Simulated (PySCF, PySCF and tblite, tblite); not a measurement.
# C3H11BOS: a path driven as pyramidal inversion, and NMR exchange

How fast is pyramidal inversion in C3H11BOS (`[BH3-][O+](C)CSC`), and when do the exchanging lines merge?

Computed with tblite 0.8.0 (tight binding) and PySCF 2.14.0 (DFT, with response routines of our own); each step states its level. Atoms count from 0 throughout.

## 1. The starting structure

17 atoms, charge 0, multiplicity 1; geometry from: force field or distance geometry start.

Bonds of the start (Å): B0–H6 1.19, B0–H7 1.20, B0–H8 1.20, B0–O1 1.50, C2–H10 1.12, C2–H11 1.11, C2–H9 1.12, C3–H12 1.13, C3–H13 1.11, C3–S4 1.83, C5–H14 1.10, C5–H15 1.10, C5–H16 1.12, O1–C2 1.41, O1–C3 1.43, S4–C5 1.82.

## 2. GFN2-xTB relaxation, start minimum

What the job is given:

```
{"job": {"xc": "GFN2-xTB", "basis": "xTB", "kind": "relax"}, "charge": 0, "multiplicity": 1}
B     -1.465300     0.436100     1.700900
O     -0.885500    -0.457100     0.643700
C     -1.751700    -0.495800    -0.465000
C      0.390700     0.059100     0.242700
S      1.346500    -1.244600    -0.614400
C      2.774400    -0.173400    -0.971800
H     -0.799100     0.423000     2.682600
H     -2.550500     0.055300     2.025500
H     -1.558300     1.563900     1.315700
H     -1.936800     0.514900    -0.912200
H     -2.747600    -0.932300    -0.185700
H     -1.367500    -1.164000    -1.260400
H      1.007800     0.333100     1.145100
H      0.305300     0.957100    -0.397600
H      3.541400    -0.750600    -1.515500
H      2.466500     0.689100    -1.585300
H      3.222700     0.198300    -0.016700
```

On the command line:

```sh
$ OMP_NUM_THREADS=1 python ens_run.py task.json out
```

The driver reads the study from task.json and runs its stages one after another.

What it wrote:

```text
step      E/eV     max force
  0    -558.96935    2.402
  1    -559.15624    1.402
  2    -559.24496    0.574
  3    -559.27736    0.354
  4    -559.29888    0.243
  5    -559.30550    0.187
  6    -559.30953    0.160
  7    -559.31257    0.141
  8    -559.31565    0.149
  9    -559.31810    0.123
 10    -559.31958    0.084
 11    -559.32048    0.077
 12    -559.32145    0.087
 13    -559.32283    0.112
 14    -559.32443    0.099
 15    -559.32577    0.091
 16    -559.32663    0.068
 17    -559.32716    0.075
 18    -559.32754    0.063
 19    -559.32794    0.057
 20    -559.32840    0.058
 21    -559.32893    0.069
 22    -559.32946    0.065
 23    -559.32985    0.046
 24    -559.33012    0.039
 25    -559.33037    0.047
 26    -559.33071    0.068
 27    -559.33115    0.065
 28    -559.33156    0.046
 29    -559.33183    0.039
 30    -559.33199    0.030
 31    -559.33214    0.032
 32    -559.33228    0.021
 33    -559.33237    0.018
 34    -559.33243    0.020
 35    -559.33250    0.025
 36    -559.33261    0.027
 37    -559.33275    0.028
 38    -559.33288    0.023
 39    -559.33296    0.020
 40    -559.33302    0.019
 41    -559.33310    0.019
 42    -559.33317    0.019
 43    -559.33323    0.016
 44    -559.33327    0.016
 45    -559.33332    0.016
 46    -559.33337    0.020
 47    -559.33344    0.020
 48    -559.33350    0.022
 49    -559.33359    0.026
 50    -559.33371    0.032
 51    -559.33387    0.032
 52    -559.33402    0.031
 53    -559.33413    0.026
 54    -559.33424    0.030
 55    -559.33437    0.029
 56    -559.33452    0.030
 57    -559.33465    0.027
 58    -559.33476    0.023
 59    -559.33485    0.023
 60    -559.33498    0.033
 61    -559.33515    0.038
 62    -559.33532    0.036
 63    -559.33545    0.026
 64    -559.33558    0.028
 65    -559.33573    0.034
 66    -559.33590    0.037
 67    -559.33604    0.040
 68    -559.33617    0.022
 69    -559.33623    0.015
 70    -559.33627    0.016
 71    -559.33632    0.015
 72    -559.33636    0.012
 73    -559.33640    0.013
 74    -559.33643    0.015
 75    -559.33646    0.020
 76    -559.33652    0.022
 77    -559.33661    0.023
 78    -559.33676    0.031
 79    -559.33694    0.028
 80    -559.33711    0.036
 81    -559.33720    0.047
 82    -559.33734    0.036
 83    -559.33746    0.030
 84    -559.33776    0.025
 85    -559.33783    0.025
 86    -559.33794    0.020
 87    -559.33800    0.018
 88    -559.33808    0.017
 89    -559.33814    0.019
 90    -559.33819    0.019
 91    -559.33825    0.021
 92    -559.33833    0.026
 93    -559.33847    0.037
 94    -559.33860    0.036
 95    -559.33869    0.021
 96    -559.33872    0.013
 97    -559.33875    0.013
 98    -559.33878    0.017
 99    -559.33883    0.021
100    -559.33888    0.020
101    -559.33894    0.018
102    -559.33900    0.022
103    -559.33908    0.023
104    -559.33923    0.032
105    -559.33948    0.048
106    -559.33989    0.060
107    -559.34044    0.060
108    -559.34093    0.085
109    -559.34120    0.120
110    -559.34229    0.073
111    -559.34340    0.074
112    -559.34444    0.076
113    -559.34457    0.159
114    -559.34566    0.058
115    -559.34611    0.047
116    -559.34722    0.114
117    -559.34793    0.094
118    -559.34965    0.131
119    -559.35149    0.092
120    -559.35277    0.116
121    -559.35472    0.163
122    -559.34701    0.447
123    -559.35906    0.257
124    -559.36043    0.097
125    -559.36417    0.106
126    -559.35571    0.537
127    -559.36893    0.155
128    -559.37189    0.119
129    -559.37245    0.465
130    -559.38095    0.096
131    -559.38561    0.114
132    -559.39104    0.484
133    -559.40112    0.111
134    -559.40867    0.103
135    -559.41753    0.405
136    -559.42706    0.099
137    -559.43445    0.128
138    -559.43228    0.401
139    -559.44277    0.125
140    -559.44522    0.131
141    -559.44768    0.269
142    -559.45056    0.121
143    -559.45185    0.113
144    -559.45359    0.114
145    -559.45533    0.102
146    -559.45632    0.105
147    -559.45740    0.069
148    -559.45821    0.053
149    -559.45863    0.050
150    -559.45934    0.056
151    -559.46003    0.072
152    -559.46106    0.086
153    -559.46229    0.089
154    -559.46367    0.095
155    -559.46499    0.086
156    -559.46624    0.089
157    -559.46744    0.078
158    -559.46856    0.086
159    -559.46954    0.086
160    -559.47027    0.074
161    -559.47084    0.056
162    -559.47126    0.042
163    -559.47158    0.037
164    -559.47180    0.039
165    -559.47200    0.035
166    -559.47219    0.033
167    -559.47239    0.037
168    -559.47262    0.036
169    -559.47288    0.049
170    -559.47317    0.046
171    -559.47350    0.039
172    -559.47387    0.047
173    -559.47427    0.056
174    -559.47465    0.053
175    -559.47499    0.049
176    -559.47533    0.058
177    -559.47568    0.070
178    -559.47606    0.071
179    -559.47641    0.055
180    -559.47663    0.060
181    -559.47688    0.039
182    -559.47704    0.023
183    -559.47723    0.028
184    -559.47737    0.027
185    -559.47752    0.029
186    -559.47763    0.025
187    -559.47772    0.019
188    -559.47780    0.021
189    -559.47789    0.029
190    -559.47797    0.026
191    -559.47804    0.022
192    -559.47808    0.013
193    -559.47812    0.012
194    -559.47815    0.012
195    -559.47817    0.011
196    -559.47819    0.012
197    -559.47822    0.011
198    -559.47823    0.009
199    -559.47825    0.006
200    -559.47826    0.006
201    -559.47827    0.007
202    -559.47828    0.007
203    -559.47829    0.008
204    -559.47830    0.008
205    -559.47831    0.007
206    -559.47832    0.007
207    -559.47833    0.007
208    -559.47834    0.007
209    -559.47835    0.009
210    -559.47836    0.010
211    -559.47837    0.011
212    -559.47838    0.010
213    -559.47839    0.009
214    -559.47840    0.009
215    -559.47841    0.007
216    -559.47842    0.006
217    -559.47843    0.005
218    -559.47843    0.004
219    -559.47843    0.005
220    -559.47844    0.004
221    -559.47844    0.003
222    -559.47844    0.003
```

Hardware: 1 thread of Intel Xeon 6975P-C, shared host.

Gain 0.509 eV; displacement 1.07 Å root mean square.

## 3. Relaxed scan, inversion

What the job is given:

```
{"job": {"xc": "GFN2-xTB", "basis": "xTB", "coordinate": [["t", [3, 0, 2, 1], 0.3333333333333333], ["t", [0, 2, 3, 1], 0.3333333333333333], ["t", [2, 3, 0, 1], 0.3333333333333333]], "kind": "drive"}, "charge": 0, "multiplicity": 1}
B     -1.106567     0.506909     1.770131
O     -0.533866    -0.106666     0.330312
C     -1.543551    -0.761596    -0.418956
C      0.138660     0.878255    -0.412884
S      1.242097     0.126005    -1.649636
C      2.473520    -0.561040    -0.507311
H     -0.127242     0.895185     2.315765
H     -1.603909    -0.431616     2.291408
H     -1.870881     1.369301     1.473649
H     -2.363606    -0.076402    -0.652755
H     -1.919819    -1.576059     0.195374
H     -1.112189    -1.155061    -1.343253
H      0.740041     1.459128     0.286109
H     -0.553411     1.535307    -0.949514
H      3.148037    -1.171791    -1.097567
H      3.018524     0.251686    -0.035343
H      1.967166    -1.169512     0.236011
```

What it wrote:

```text
point  coordinate     E/eV
  0     24.000     -559.45300
  1     16.300     -559.40292
  2      8.300     -559.35826
  3     -0.100     -559.34922
  4     -8.200     -559.37280
  5    -15.900     -559.40563
  6    -23.500     -559.45136
  7    -30.200     -559.45096
```

The highest point is number 3, 2.4 kcal/mol above the first.

## 4. Nudged elastic band, leg 1

The job, as its differences from that of step 3:

```diff
@@ -1,2 +1,2 @@
-{"job": {"xc": "GFN2-xTB", "basis": "xTB", "coordinate": [["t", [3, 0, 2, 1], 0.3333333333333333], ["t", [0, 2, 3, 1], 0.3333333333333333], ["t", [2, 3, 0, 1], 0.3333333333333333]], "kind": "drive"}, "charge": 0, "multiplicity": 1}
+{"job": {"xc": "GFN2-xTB", "basis": "xTB", "kind": "neb"}, "charge": 0, "multiplicity": 1}
 B     -1.106567     0.506909     1.770131
```

What it wrote:

```text
image   E - E0 / eV
  0       0.0000
  1       0.0201
  2       0.0734
  3       0.1314
  4       0.0608
  5       0.0265
  6       0.0172
```

Hardware: 1 thread of Intel Xeon 6975P-C, shared host.

The highest point is number 3, 3.0 kcal/mol above the first.

## 5. Saddle search, leg 1

What the job is given:

```
{"job": {"xc": "GFN2-xTB", "basis": "xTB", "kind": "saddle"}, "charge": 0, "multiplicity": 1}
B     -0.698787     0.238088     1.679989
O     -0.797220     0.251589     0.021176
C     -1.719343    -0.585039    -0.645325
C      0.041271     0.990339    -0.804398
S      1.267311    -0.045313    -1.686179
C      2.294769    -0.521670    -0.269136
H      0.277016     0.866811     1.917152
H     -0.618389    -0.910627     1.970160
H     -1.704582     0.761778     2.028748
H     -2.454911     0.018530    -1.187275
H     -2.220310    -1.181012     0.112308
H     -1.198495    -1.241401    -1.350053
H      0.576475     1.704436    -0.178572
H     -0.528402     1.508258    -1.584812
H      3.001181    -1.263401    -0.628351
H      2.821632     0.352722     0.100683
H      1.660784    -0.944088     0.503885
```

What it wrote:

```text
step      E/eV     max force
  0    -559.34705   0.0386
  1    -559.34862   0.0688
  2    -559.34926   0.0465
  3    -559.34928   0.0748
  4    -559.34967   0.0073
  5    -559.34960   0.0357
  6    -559.34974   0.0030
lowest wavenumbers (cm-1): -169.2 67.2 110.0 125.9 141.1 157.1
```

Point group C1; 1 imaginary mode, 169i cm⁻¹, carried by O1, B0, H7. Steps downhill from it reached both ends.

## 6. Shieldings, start: BP86/pcSseg-1

What the job is given:

```
{"job": {"kind": "nmr", "xc": "BP86", "basis": "pcSseg-1", "pop": false}, "charge": 0, "multiplicity": 1}
B     -1.106567     0.506909     1.770131
O     -0.533866    -0.106666     0.330312
C     -1.543551    -0.761596    -0.418956
C      0.138660     0.878255    -0.412884
S      1.242097     0.126005    -1.649636
C      2.473520    -0.561040    -0.507311
H     -0.127242     0.895185     2.315765
H     -1.603909    -0.431616     2.291408
H     -1.870881     1.369301     1.473649
H     -2.363606    -0.076402    -0.652755
H     -1.919819    -1.576059     0.195374
H     -1.112189    -1.155061    -1.343253
H      0.740041     1.459128     0.286109
H     -0.553411     1.535307    -0.949514
H      3.148037    -1.171791    -1.097567
H      3.018524     0.251686    -0.035343
H      1.967166    -1.169512     0.236011
```

What it wrote:

```text
coarse grid: 13880 points
cycle   1  E = -619.0133914623  dE =  3.122e-01  |g| = 5.154e-01  |ddm| = 3.463e+00
cycle   2  E = -618.9524787468  dE =  6.091e-02  |g| = 7.401e-01  |ddm| = 1.183e+00
cycle   3  E = -619.0814215570  dE = -1.289e-01  |g| = 1.755e-01  |ddm| = 7.385e-01
cycle   4  E = -619.0876217558  dE = -6.200e-03  |g| = 4.249e-02  |ddm| = 1.560e-01
cycle   5  E = -619.0879631582  dE = -3.414e-04  |g| = 1.464e-02  |ddm| = 3.897e-02
cycle   6  E = -619.0880091192  dE = -4.596e-05  |g| = 4.871e-03  |ddm| = 1.862e-02
cycle   7  E = -619.0880155518  dE = -6.433e-06  |g| = 9.098e-04  |ddm| = 5.540e-03
final grid: 126880 points
cycle   8  E = -619.1553969266  dE = -4.451e-05  |g| = 1.398e-02  |ddm| = 2.979e-02
cycle   9  E = -619.1553085548  dE =  8.837e-05  |g| = 2.647e-02  |ddm| = 2.062e-02
cycle  10  E = -619.1554306226  dE = -1.221e-04  |g| = 2.486e-03  |ddm| = 1.419e-02
cycle  11  E = -619.1554322181  dE = -1.595e-06  |g| = 4.747e-04  |ddm| = 2.545e-03
cycle  12  E = -619.1554322027  dE =  1.539e-08  |g| = 1.826e-04  |ddm| = 6.974e-04
cycle  13  E = -619.1554322004  dE =  2.351e-09  |g| = 3.323e-05  |ddm| = 2.060e-04
cycle  14  E = -619.1554322456  dE = -4.520e-08  |g| = 1.218e-05  |ddm| = 3.699e-05
cycle  15  E = -619.1554322006  dE =  4.493e-08  |g| = 3.124e-06  |ddm| = 1.355e-05
cycle  16  E = -619.1554322006  dE = -2.842e-12  |g| = 1.316e-06  |ddm| = 4.185e-06
converged SCF energy = -619.1554322006

GIAO shielding tensors (ppm)
atom      isotropic    diamagn.    paramagn.     s11        s22        s33       span
  0 B       93.945     191.076     -97.131     60.323     69.991    151.521     91.198
  1 O      293.848     398.738    -104.890    252.482    300.007    329.055     76.573
  2 C      119.084     247.398    -128.314     79.367     97.506    180.379    101.012
  3 C       91.540     250.567    -159.027     44.994     87.366    142.261     97.267
  4 S      489.829    1057.408    -567.579    325.251    436.875    707.361    382.110
  5 C      162.869     251.277     -88.408    142.613    161.349    184.645     42.033
  6 H       28.523      31.871      -3.348     25.120     25.717     34.732      9.612
  7 H       28.418      31.403      -2.986     24.840     26.047     34.366      9.526
  8 H       28.560      31.191      -2.631     24.101     26.879     34.699     10.597
  9 H       28.880      29.782      -0.902     25.475     26.393     34.772      9.297
 10 H       27.985      29.839      -1.854     24.450     25.741     33.765      9.314
 11 H       27.083      30.199      -3.116     21.683     27.361     32.204     10.520
 12 H       26.382      32.108      -5.726     20.077     28.992     30.076      9.999
 13 H       27.449      31.282      -3.833     21.943     28.311     32.093     10.150
 14 H       29.864      28.764       1.100     24.951     26.810     37.831     12.880
 15 H       29.378      29.857      -0.479     24.647     26.893     36.594     11.946
 16 H       29.104      32.008      -2.904     23.220     29.135     34.956     11.736
```

Run time: 21 s. Hardware: 1 thread of Intel Xeon 6975P-C, shared host; peak memory 0.64 GiB.

In short: HOMO -6.14 eV, LUMO -0.53 eV; dipole 3.45 D.

(Continued in part 2 of 3.)
